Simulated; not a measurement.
# Mg6SiB: the cost of one run

Method: DFT r2SCAN, scalar-relativistic, plane waves, PAW.

### Step 1. The system as given

It takes space group Amm2 (No. 38, orthorhombic). The conventional cell has a = 3.976 Å, b = 7.783 Å, c = 9.876 Å, α = 90.00°, β = 90.00°, γ = 90.00°. Around Mg (site symmetry m) lie 2 B at 2.69 Å and 8 Mg at 2.88 to 3.23 Å and 1 Si at 3.04 Å. Around Mg (site symmetry mm2) lie 2 B at 2.46 Å. Mg (site symmetry m) has 1 B at 2.56 Å and 2 Si at 2.69 Å as nearest neighbours. Mg (site symmetry mm2) has 2 Si at 2.76 Å and 10 Mg at 3.03 to 3.24 Å as nearest neighbours. Around Si (site symmetry mm2) lie 8 Mg at 2.69 to 3.04 Å. B (site symmetry mm2) has 8 Mg at 2.46 to 2.69 Å as nearest neighbours.

As a file:

```xyz
8
Lattice="3.9757 0.0000 0.0000 0.0000 3.8917 4.9380 0.0000 -3.8917 4.9380" Properties=species:S:1:pos:R:3 pbc="T T T"
Mg    0.0000    1.4376    6.2111
Mg    0.0000   -1.4376    6.2111
Mg    0.0000    0.0000    3.6676
Mg    1.9879    2.1849    3.7819
Mg    1.9879   -2.1849    3.7819
Mg    1.9879    0.0000    1.3862
Si    0.0000    0.0000    9.3476
B     1.9879    0.0000    5.1167
```

The structure comes from the Materials Project (structure only).

(A quick probe on a coarse mesh, which set the mesh and smearing, is not shown.)

### Step 3. The listed cell as it stands

Contents of input.yaml:

```yaml
crystal:
  lattice:
    - [3.975708, 0.0, 0.0]
    - [0.0, 3.89167, 4.938007]
    - [0.0, -3.89167, 4.938007]
  atoms:
    - { symbol: Mg, position: [0.0, 0.813606, 0.444203] }
    - { symbol: Mg, position: [0.0, 0.444203, 0.813606] }
    - { symbol: Mg, position: [0.0, 0.371365, 0.371365] }
    - { symbol: Mg, position: [0.5, 0.663645, 0.102227] }
    - { symbol: Mg, position: [0.5, 0.102227, 0.663645] }
    - { symbol: Mg, position: [0.5, 0.140363, 0.140363] }
    - { symbol: Si, position: [0.0, 0.946496, 0.946496] }
    - { symbol: B, position: [0.5, 0.518093, 0.518093] }
basis:
  ecutwfc: 500
kpoints:
  mp_grid: { grid: [10, 6, 6] }
hamiltonian:
  xc: r2scan
scf:
  occupations: { method: gaussian, width: 0.1 }
output:
  forces: true
  stress: true
  eigenvalues: true
  populations: true
  write_density: true
  write_potential: true
  elf: true
  volumetric_format: npy
```

On the command line:

```bash
$ dft run input.yaml --threads 1 --pin off --max-ram 2560MiB --backend cpu --events-out ev --progress --plain --runs-dir out
```

What time and memory should one allow on 1 thread of AMD EPYC 7R43 (Zen 3), shared host?

About 2.1 min, with a peak of 0.89 GiB.
